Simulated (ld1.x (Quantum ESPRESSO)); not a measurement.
# An ultrasoft potential for chromium, from input to tests

Do these settings give a usable potential? It is generated, then checked for transferability, scattering, ghosts and hardness.

The numbers are computed with ld1.x (Quantum ESPRESSO) 7.5 (PBE, scalar-relativistic, spin-unpolarised reference atom).

### Step 1. Starting point

Typed settings, in words:

```
element                 : chromium (Cr, Z = 24)
type                    : ultrasoft
frozen core             : [Ne]
valence charge          : 14
reference configuration : 3s2 3p6 3d5 4s0.5 4p0 (charge +0.5)
partial waves           : 3s (bound): rcut 1.50, rcutus 1.60 bohr; 4s (bound): rcut 1.50, rcutus 1.60 bohr; 3p (bound): rcut 1.35, rcutus 1.80 bohr; 4p (bound, empty): rcut 1.35, rcutus 1.80 bohr; 3d (bound): rcut 1.45, rcutus 1.75 bohr; 3d channel at -0.05 Ry: rcut 1.45, rcutus 1.75 bohr
local potential         : all-electron potential smoothed inside 1.60 bohr (lloc = -1)
core correction         : Bessel-smoothed model core inside 1.15 bohr
augmentation charge     : PSQ, inside the norm-conserving radii
```

The nodes and maxima of the atom's own shells, from an earlier all-electron run, set the scale for the radii.

All-electron outer shells of the reference configuration (PBE, scalar-relativistic, ld1.x):

| shell | level (eV) | outermost node (bohr) | outermost maximum (bohr) |
| --- | --- | --- | --- |
| 2s | -670.33 | 0.09 | 0.24 |
| 2p | -563.89 | – | 0.20 |
| 3s | -77.28 | 0.36 | 0.78 |
| 3p | -48.75 | 0.33 | 0.80 |
| 4s | -6.86 | 1.12 | 2.68 |
| 3d | -6.21 | – | 0.84 |
| 4p | -3.36 | 1.24 | 3.52 |

### Step 2. The generation run

File Cr.in:

```
 &input
   title='Cr', zed=24., rel=1, dft='PBE', iswitch=3,
   config='[Ar] 3d5 4s0.5 4p0',
   nld=3, rlderiv=1.95, eminld=-8.0, emaxld=5.0, deld=0.04
 /
 &inputp
   pseudotype=3, tm=.true., lloc=-1, rcloc=1.60,
   nlcc=.true., new_core_ps=.true., rcore=1.15,
   which_augfun='PSQ', rmatch_augfun_nc=.true.,
   file_pseudopw='Cr.UPF', file_wfcaegen='ae.wfc', file_wfcncgen='nc.wfc', file_beta='beta', file_chi='chi', file_wfcusgen='us.wfc'
 /
6
3S  1  0   2.00   0.00  1.50  1.60  0.0
4S  2  0   0.50   0.00  1.50  1.60  0.0
3P  2  1   6.00   0.00  1.35  1.80  0.0
4P  3  1   0.00   0.00  1.35  1.80  0.0
3D  3  2   5.00   0.00  1.45  1.75  0.0
3D  3  2   0.00  -0.05  1.45  1.75  0.0
 &test
   configts(1)='3s2 3p6 3d5 4s0.5 4p0'
 /
```

On the command line:

```bash
$ ld1.x < Cr.in > Cr.out
```

Output in Cr.out (without the banner and most projector matrices):

```text
     Program LD1 v.7.5
     --------------------------- All-electron run ----------------------------

     Cr
     scalar relativistic calculation

     atomic number is 24.00
     dft =PBE   lsd =0 sic =0 latt =0  beta=0.20 tr2=1.0E-14
     Exchange-correlation= PBE
                           (   1   4   3   4   0   0   0)
     mesh =1183 r(mesh) =  99.18097 a.u. xmin = -7.00 dx = 0.01250
     1 Ry =  13.60569312 eV, c = 137.03599908

     n l     nl                  e(Ry)          e(Ha)          e(eV)
     1 0     1S 1( 2.00)      -432.4861      -216.2431     -5884.2736
     2 0     2S 1( 2.00)       -49.2685       -24.6342      -670.3316
     2 1     2P 1( 6.00)       -41.4455       -20.7228      -563.8950
     3 0     3S 1( 2.00)        -5.6799        -2.8400       -77.2791
     3 1     3P 1( 6.00)        -3.5832        -1.7916       -48.7518
     3 2     3D 1( 5.00)        -0.4561        -0.2280        -6.2053
     4 0     4S 1( 0.50)        -0.5044        -0.2522        -6.8632
     4 1     4P 1( 0.00)        -0.2469        -0.1234        -3.3588

     final scf error:  6.8E-16 reached in  36 iterations

     Etot =   -2100.859459 Ry,   -1050.429729 Ha,  -28583.649091 eV

     Ekin =    2122.134540 Ry,    1061.067270 Ha,   28873.111315 eV
     Encl =   -5007.956735 Ry,   -2503.978368 Ha,  -68136.722510 eV
     Eh   =     882.068440 Ry,     441.034220 Ha,   12001.152511 eV
     Exc  =     -97.105704 Ry,     -48.552852 Ha,   -1321.190407 eV

     normalization and overlap integrals

     s(1S/1S) =  1.000000  <r> =   0.0636  <r2> =    0.0054  r(max) =   0.0417
     s(2S/2S) =  1.000000  <r> =   0.2931  <r2> =    0.1015  r(max) =   0.2428
     s(2P/2P) =  1.000000  <r> =   0.2598  <r2> =    0.0831  r(max) =   0.1988
     s(3S/3S) =  1.000000  <r> =   0.9026  <r2> =    0.9416  r(max) =   0.7764
     s(3P/3P) =  1.000000  <r> =   0.9671  <r2> =    1.1061  r(max) =   0.7961
     s(3D/3D) =  1.000000  <r> =   1.4631  <r2> =    2.9948  r(max) =   0.8369
     s(4S/4S) =  1.000000  <r> =   3.2367  <r2> =   12.0994  r(max) =   2.6763
     s(4P/4P) =  1.000000  <r> =   4.4007  <r2> =   22.6075  r(max) =   3.5235

     ------------------------ End of All-electron run ------------------------

     --------------------- Generating US pseudopotential ---------------------

      Generating local potential from pseudized AE potential:
      Matching radius rcloc =   1.6000

      Local pseudo, rcloc= 1.603 Estimated cut-off energy=     9.50 Ry

      Computing core charge for nlcc:

       r > 1.16 : true rho core
      Core charge pseudized with two Bessel functions
      Integrated core pseudo-charge :   0.04
      Wfc-us  3S rcutus= 1.603  Estimated cut-off energy=    21.38 Ry
      Wfc-us  4S rcutus= 1.603  Estimated cut-off energy=    44.05 Ry
      Wfc-us  3P rcutus= 1.817  Estimated cut-off energy=    26.00 Ry
      Wfc-us  4P rcutus= 1.817  Estimated cut-off energy=    49.38 Ry
      Wfc-us  3D rcutus= 1.772  Estimated cut-off energy=    36.66 Ry
      Wfc-us  3D rcutus= 1.772  Estimated cut-off energy=    40.10 Ry

     Q pseudized with Bessel functions
     Expected ecutrho=     199.5542 due to l1=  2   l2=  2

     ------------------- End of pseudopotential generation -------------------

     [... the all-electron block is printed once more ...]


     Computing logarithmic derivative in   1.94588
     Computing logarithmic derivative in   1.94588
     Computing the partial wave expansion
     R is outside the sphere for l=    0 j= 0.00
     R is outside the sphere for l=    0 j= 0.00
     R is outside the sphere for l=    1 j= 0.00
     R is outside the sphere for l=    1 j= 0.00
     R is outside the sphere for l=    2 j= 0.00
     R is outside the sphere for l=    2 j= 0.00

     ---------------------- Testing the pseudopotential ----------------------

     Cr
     scalar relativistic calculation

     atomic number is 24.00   valence charge is 14.00
     dft =PBE   lsd =0 sic =0 latt =0  beta=0.20 tr2=1.0E-14
     mesh =1183 r(mesh) =  99.18097 xmin = -7.00 dx = 0.01250

     n l     nl             e AE (Ry)        e PS (Ry)    De AE-PS (Ry)
     1 0     3S   1( 2.00)       -5.67991       -5.67990       -0.00001
     2 1     3P   1( 6.00)       -3.58319       -3.58318       -0.00001
     3 2     3D   1( 5.00)       -0.45608       -0.45608       -0.00000
     2 0     4S   1( 0.50)       -0.50443       -0.50443       -0.00000
     3 1     4P   1( 0.00)       -0.24687       -0.24687       -0.00000

     eps = 1.3E-15  iter =  6

     Etot =   -2100.859459 Ry,   -1050.429729 Ha,  -28583.649091 eV
     Etotps =  -174.666794 Ry,     -87.333397 Ha,   -2376.462795 eV

     Ekin =      34.679900 Ry,      17.339950 Ha,     471.844072 eV
     Encl =    -350.893545 Ry,    -175.446773 Ha,   -4774.149893 eV
     Ehrt =     145.129252 Ry,      72.564626 Ha,    1974.584065 eV
     Ecxc =     -19.730241 Ry,      -9.865120 Ha,    -268.443604 eV
     (Ecc =      -0.021375 Ry,      -0.010688 Ha,      -0.290828 eV)
     Epseu=      16.147841 Ry,       8.073920 Ha,     219.702565 eV

     ---------------------- End of pseudopotential test ----------------------
```

Run time: 1.5 s. Hardware: 1 thread of Neoverse-V2, shared host. This counts the later configuration tests of the new file too.

Partial waves on a coarse radial grid (AE all-electron, PS pseudo):

```tsv
r (bohr)	3s AE	3s PS	3d AE	3d PS
0.090	-0.0653	0.2270	0.0355	0.0011
0.180	-0.6019	0.4439	0.1592	0.0086
0.270	-0.4588	0.6415	0.3209	0.0279
0.360	-0.0016	0.8116	0.4754	0.0627
0.450	0.4712	0.9480	0.6019	0.1142
0.540	0.8330	1.0468	0.6959	0.1813
0.630	1.0568	1.1062	0.7586	0.2603
0.720	1.1590	1.1272	0.7942	0.3459
0.810	1.1700	1.1127	0.8082	0.4315
0.900	1.1205	1.0676	0.8063	0.5106
0.990	1.0352	0.9982	0.7933	0.5773
1.080	0.9322	0.9117	0.7727	0.6275
1.170	0.8238	0.8152	0.7474	0.6589
1.260	0.7176	0.7155	0.7192	0.6719
1.350	0.6183	0.6185	0.6896	0.6685
1.440	0.5281	0.5284	0.6596	0.6525
1.530	0.4479	0.4479	0.6297	0.6284
1.620	0.3777	0.3777	0.6003	0.6004
1.710	0.3171	0.3171	0.5719	0.5719
1.800	0.2652	0.2652	0.5444	0.5444
1.890	0.2210	0.2210	0.5181	0.5181
1.980	0.1837	0.1837	0.4929	0.4929
2.070	0.1524	0.1524	0.4689	0.4689
2.160	0.1261	0.1261	0.4461	0.4461
2.250	0.1042	0.1042	0.4243	0.4243
2.340	0.0860	0.0860	0.4036	0.4036
```

### Step 3. Transferability test

File Cr.test.in:

```
 &input
   title='Cr', zed=24., rel=1, dft='PBE', iswitch=2,
   config='[Ar] 3d5 4s0.5 4p0'
 /
 &test
   file_pseudo='Cr.UPF', nconf=8,
   configts(1)='3s2 3p6 3d5 4s0.5 4p0',
   configts(2)='3s2 3p6 3d5 4s1 4p0',
   configts(3)='3s2 3p6 3d5 4s0 4p0',
   configts(4)='3s2 3p6 3d4 4s0 4p0',
   configts(5)='3s2 3p6 3d4 4s1 4p1',
   configts(6)='3s2 3p6 3d6 4s0 4p0',
   configts(7)='3s2 3p6 3d2 4s0 4p0',
   configts(8)='3s2 3p6 3d5.5 4s0.5 4p0'
 /
```

On the command line:

```bash
$ ld1.x < Cr.test.in > Cr.test.out
```

Cr.test.out, the pseudopotential blocks, each with the warnings that came before it:

```text
     ---------------------- Testing the pseudopotential ----------------------

     Cr
     scalar relativistic calculation

     atomic number is 24.00   valence charge is 14.00
     dft =PBE   lsd =0 sic =0 latt =0  beta=0.20 tr2=1.0E-14
     mesh =1183 r(mesh) =  99.18097 xmin = -7.00 dx = 0.01250

     n l     nl             e AE (Ry)        e PS (Ry)    De AE-PS (Ry)
     1 0     3S   1( 2.00)       -5.67991       -5.67990       -0.00001
     2 1     3P   1( 6.00)       -3.58319       -3.58318       -0.00001
     3 2     3D   1( 5.00)       -0.45608       -0.45608       -0.00000
     2 0     4S   1( 0.50)       -0.50443       -0.50443       -0.00000
     3 1     4P   1( 0.00)       -0.24687       -0.24687       -0.00000

     eps = 1.3E-15  iter =  6

     Etot =   -2100.859459 Ry,   -1050.429729 Ha,  -28583.649091 eV
     Etotps =  -174.666794 Ry,     -87.333397 Ha,   -2376.462795 eV

     Ekin =      34.679900 Ry,      17.339950 Ha,     471.844072 eV
     Encl =    -350.893545 Ry,    -175.446773 Ha,   -4774.149893 eV
     Ehrt =     145.129252 Ry,      72.564626 Ha,    1974.584065 eV
     Ecxc =     -19.730241 Ry,      -9.865120 Ha,    -268.443604 eV
     (Ecc =      -0.021375 Ry,      -0.010688 Ha,      -0.290828 eV)
     Epseu=      16.147841 Ry,       8.073920 Ha,     219.702565 eV

     ---------------------- End of pseudopotential test ----------------------

     ---------------------- Testing the pseudopotential ----------------------

     Cr
     [...]
     n l     nl             e AE (Ry)        e PS (Ry)    De AE-PS (Ry)
     1 0     3S   1( 2.00)       -5.43824       -5.43759       -0.00065
     2 1     3P   1( 6.00)       -3.33999       -3.33988       -0.00011
     3 2     3D   1( 5.00)       -0.21409       -0.21412        0.00003
     2 0     4S   1( 1.00)       -0.29450       -0.29461        0.00010
     3 1     4P   1( 0.00)       -0.07265       -0.07305        0.00040

     eps = 2.4E-15  iter = 14

     Etot =   -2101.058399 Ry,   -1050.529200 Ha,  -28586.355814 eV
     Etotps =  -174.865784 Ry,     -87.432892 Ha,   -2379.170194 eV
     dEtot_ae =      -0.198940 Ry
     dEtot_ps =      -0.198990 Ry,   Delta E=       0.000050 Ry

     [...]
     ---------------------- End of pseudopotential test ----------------------

     ---------------------- Testing the pseudopotential ----------------------

     Cr
     [...]
     n l     nl             e AE (Ry)        e PS (Ry)    De AE-PS (Ry)
     1 0     3S   1( 2.00)       -5.95220       -5.95318        0.00098
     2 1     3P   1( 6.00)       -3.85684       -3.85708        0.00023
     3 2     3D   1( 5.00)       -0.72577       -0.72581        0.00004
     2 0     4S   1( 0.00)       -0.73147       -0.73141       -0.00005
     3 1     4P   1( 0.00)       -0.44104       -0.43994       -0.00110

     eps = 8.8E-15  iter =  9

     Etot =   -2100.551196 Ry,   -1050.275598 Ha,  -28579.454958 eV
     Etotps =  -174.358518 Ry,     -87.179259 Ha,   -2372.268484 eV
     dEtot_ae =       0.308263 Ry
     dEtot_ps =       0.308276 Ry,   Delta E=      -0.000013 Ry

     [...]
     ---------------------- End of pseudopotential test ----------------------

     ---------------------- Testing the pseudopotential ----------------------

     Cr
     [...]
     n l     nl             e AE (Ry)        e PS (Ry)    De AE-PS (Ry)
     1 0     3S   1( 2.00)       -6.99316       -6.99264       -0.00053
     2 1     3P   1( 6.00)       -4.88474       -4.88367       -0.00108
     3 2     3D   1( 4.00)       -1.67988       -1.67834       -0.00154
     2 0     4S   1( 0.00)       -1.37009       -1.37096        0.00087
     3 1     4P   1( 0.00)       -0.98872       -0.98713       -0.00159

     eps = 9.9E-15  iter =  9

     Etot =   -2099.371357 Ry,   -1049.685678 Ha,  -28563.402430 eV
     Etotps =  -173.179011 Ry,     -86.589505 Ha,   -2356.220479 eV
     dEtot_ae =       1.488102 Ry
     dEtot_ps =       1.487783 Ry,   Delta E=       0.000319 Ry

     [...]
     ---------------------- End of pseudopotential test ----------------------

     ---------------------- Testing the pseudopotential ----------------------

     Cr
     [...]
     n l     nl             e AE (Ry)        e PS (Ry)    De AE-PS (Ry)
     1 0     3S   1( 2.00)       -5.84193       -5.85146        0.00953  !
     2 1     3P   1( 6.00)       -3.73309       -3.73862        0.00553  !
     3 2     3D   1( 4.00)       -0.54691       -0.55025        0.00334
     2 0     4S   1( 1.00)       -0.42770       -0.43289        0.00519  !
     3 1     4P   1( 1.00)       -0.15520       -0.15254       -0.00266

     eps = 1.5E-15  iter = 15

     Etot =   -2100.800717 Ry,   -1050.400359 Ha,  -28582.849872 eV
     Etotps =  -174.606884 Ry,     -87.303442 Ha,   -2375.647683 eV
     dEtot_ae =       0.058742 Ry
     dEtot_ps =       0.059910 Ry,   Delta E=      -0.001168 Ry

     [...]
     ---------------------- End of pseudopotential test ----------------------

     ---------------------- Testing the pseudopotential ----------------------

     Cr
     [...]
     n l     nl             e AE (Ry)        e PS (Ry)    De AE-PS (Ry)
     1 0     3S   1( 2.00)       -5.27528       -5.27750        0.00223
     2 1     3P   1( 6.00)       -3.18328       -3.18383        0.00055
     3 2     3D   1( 6.00)       -0.09794       -0.09807        0.00013
     2 0     4S   1( 0.00)       -0.26129       -0.26175        0.00045
     3 1     4P   1( 0.00)       -0.06238       -0.06196       -0.00042

     eps = 7.3E-15  iter = 18

     Etot =   -2100.931120 Ry,   -1050.465560 Ha,  -28584.624093 eV
     Etotps =  -174.738277 Ry,     -87.369139 Ha,   -2377.435375 eV
     dEtot_ae =      -0.071661 Ry
     dEtot_ps =      -0.071483 Ry,   Delta E=      -0.000178 Ry

     [...]
     ---------------------- End of pseudopotential test ----------------------

     BEWARE! Errors in PS-KS equations
     Warning: n=1, l=0 expected 0 nodes, found 1
     Warning: n=2, l=0 expected 1 nodes, found 3
     Warning: n=2, l=1 expected 0 nodes, found 1
     ---------------------- Testing the pseudopotential ----------------------

     Cr
     [...]
     n l     nl             e AE (Ry)        e PS (Ry)    De AE-PS (Ry)
     1 0     3S   1( 2.00)       -9.75943       -9.75943        0.00000
     2 1     3P   1( 6.00)       -7.60492       -7.60492        0.00000
     3 2     3D   1( 2.00)       -4.26285       -4.41080        0.14795  !
     2 0     4S   1( 0.00)       -2.99021       -2.99021        0.00000
     3 1     4P   1( 0.00)       -2.44832       -2.44832        0.00000

     eps = 3.3E-29  iter =  5

     Etot =   -2093.556959 Ry,   -1046.778479 Ha,  -28484.293517 eV
     Etotps =   -73.991326 Ry,     -36.995663 Ha,   -1006.703272 eV
     dEtot_ae =       7.302500 Ry
     dEtot_ps =     100.675468 Ry,   Delta E=     -93.372968 Ry

     [...]
     ---------------------- End of pseudopotential test ----------------------

     ---------------------- Testing the pseudopotential ----------------------

     Cr
     [...]
     n l     nl             e AE (Ry)        e PS (Ry)    De AE-PS (Ry)
     1 0     3S   1( 2.00)       -5.34104       -5.34175        0.00071
     2 1     3P   1( 6.00)       -3.24635       -3.24646        0.00011
     3 2     3D   1( 5.50)       -0.14274       -0.14272       -0.00002
     2 0     4S   1( 0.50)       -0.27284       -0.27296        0.00012
     3 1     4P   1( 0.00)       -0.06427       -0.06400       -0.00027

     eps = 3.3E-16  iter = 10

     Etot =   -2101.005039 Ry,   -1050.502520 Ha,  -28585.629816 eV
     Etotps =  -174.812348 Ry,     -87.406174 Ha,   -2378.443164 eV
     dEtot_ae =      -0.145581 Ry
     dEtot_ps =      -0.145554 Ry,   Delta E=      -0.000026 Ry

     [...]
     ---------------------- End of pseudopotential test ----------------------
```

1 test gave no usable energy difference (3s2 3p6 3d2 4s0 4p0).

Energies count from the reference configuration 3s2 3p6 3d5 4s0.5 4p0; the error is all-electron less pseudo.

| valence configuration | charge | ΔE all-electron (eV) | error AE − PS (meV) |
| --- | --- | --- | --- |
| 3s2 3p6 3d5 4s1 4p0 | 0 | -2.707 | +0.7 |
| 3s2 3p6 3d5 4s0 4p0 | +1 | 4.194 | -0.2 |
| 3s2 3p6 3d4 4s0 4p0 | +2 | 20.247 | +4.3 |
| 3s2 3p6 3d4 4s1 4p1 | 0 | 0.799 | -16 |
| 3s2 3p6 3d6 4s0 4p0 | 0 | -0.975 | -2.4 |
| 3s2 3p6 3d5.5 4s0.5 4p0 | 0 | -1.981 | -0.4 |

### Step 4. Logarithmic derivatives

Taken from the files of the generation run. The phase is arctan(r·u′/u) with u = r·R, unwrapped, with energies in Ry. A pole is an energy at which the radial function vanishes at the test radius. The pseudo phase is shifted by a multiple of π to meet the all-electron one at the reference energy. Levels narrower than the energy grid can be missing from the poles. Left out: s, where the overlap operator is not positive , so their phases aren't trusted. The last column is the largest difference on the grid between −1 and +1 Ry.

```tsv
channel	radius (bohr)	reference (Ry)	poles AE	poles PS	window around the reference with phases within 0.05 rad (Ry)	largest difference near zero (rad)
p	1.95	-0.25	-3.29	-3.30, 4.75	below 1.2	0.015
d	1.95	-0.46	0.25	0.25	the whole range	0.000
```

Phases (rad) along the scan:

```tsv
E (Ry)	p AE	p PS	d AE	d PS
-8.00	1.368	1.364	1.388	1.388
-7.52	1.359	1.355	1.382	1.382
-7.04	1.348	1.344	1.376	1.376
-6.56	1.335	1.331	1.368	1.369
-6.08	1.318	1.314	1.360	1.360
-5.60	1.296	1.291	1.351	1.351
-5.12	1.261	1.256	1.340	1.340
-4.64	1.197	1.191	1.328	1.328
-4.16	0.998	0.990	1.313	1.313
-3.68	-0.958	-0.960	1.294	1.294
-3.20	-1.613	-1.615	1.270	1.270
-2.72	-1.726	-1.728	1.238	1.238
-2.24	-1.784	-1.786	1.191	1.191
-1.76	-1.829	-1.831	1.113	1.113
-1.28	-1.873	-1.874	0.943	0.943
-0.80	-1.923	-1.924	0.327	0.326
-0.32	-1.986	-1.986	-1.117	-1.117
0.16	-2.072	-2.073	-1.534	-1.534
0.64	-2.200	-2.207	-1.684	-1.684
1.12	-2.410	-2.443	-1.778	-1.778
1.60	-2.773	-2.893	-1.863	-1.863
2.08	-3.315	-3.567	-1.959	-1.959
2.56	-3.820	-4.079	-2.091	-2.091
3.04	-4.133	-4.351	-2.309	-2.308
3.52	-4.314	-4.504	-2.710	-2.704
4.00	-4.427	-4.604	-3.350	-3.336
4.48	-4.503	-4.678	-3.901	-3.886
4.96	-4.558	-4.738	-4.203	-4.191
```

### Step 5. Cutoff and ghost test in a Bessel basis

A separate test, outside the generator: the pseudo-atom's Hamiltonian at the reference potential is diagonalised in spherical Bessel functions j_l(qr) that vanish at 20 bohr, with q² up to the cutoff.

No cutoffs are read. The overlap operator is not positive in s (lowest eigenvalue -0.131), so the test is not defined there. The ghost test is not conclusive.

### Step 6. Summary of results

| quantity | value |
| --- | --- |
| cutoffs | not determined |
| bound ghosts | not determined |
| largest test error (AE − PS) | -16 meV, for 3s2 3p6 3d4 4s1 4p1 (1 test unsolved) |
| largest phase difference near zero energy, channels read | 0.015 rad |
| lowest eigenvalue of the overlap (Bessel basis) | -0.131 (s) |
| density cutoff estimated by the generator | 200 Ry |

**Reading.** The overlap operator is not positive definite in s, so a plane-wave run would break down once the basis is large enough. The worst unpolarised test, 3s2 3p6 3d4 4s1 4p1, is off by 16 meV on 0.8 eV; by total energies transferability rates as good where solved. Of the tests 1 gave no usable energy difference, which is a warning in itself. No cutoffs are read. Ghosts could not be judged. Near zero energy the phases of the channels with partial waves that could be evaluated agree within 0.015 rad. All of this concerns the isolated atom, not yet a solid.
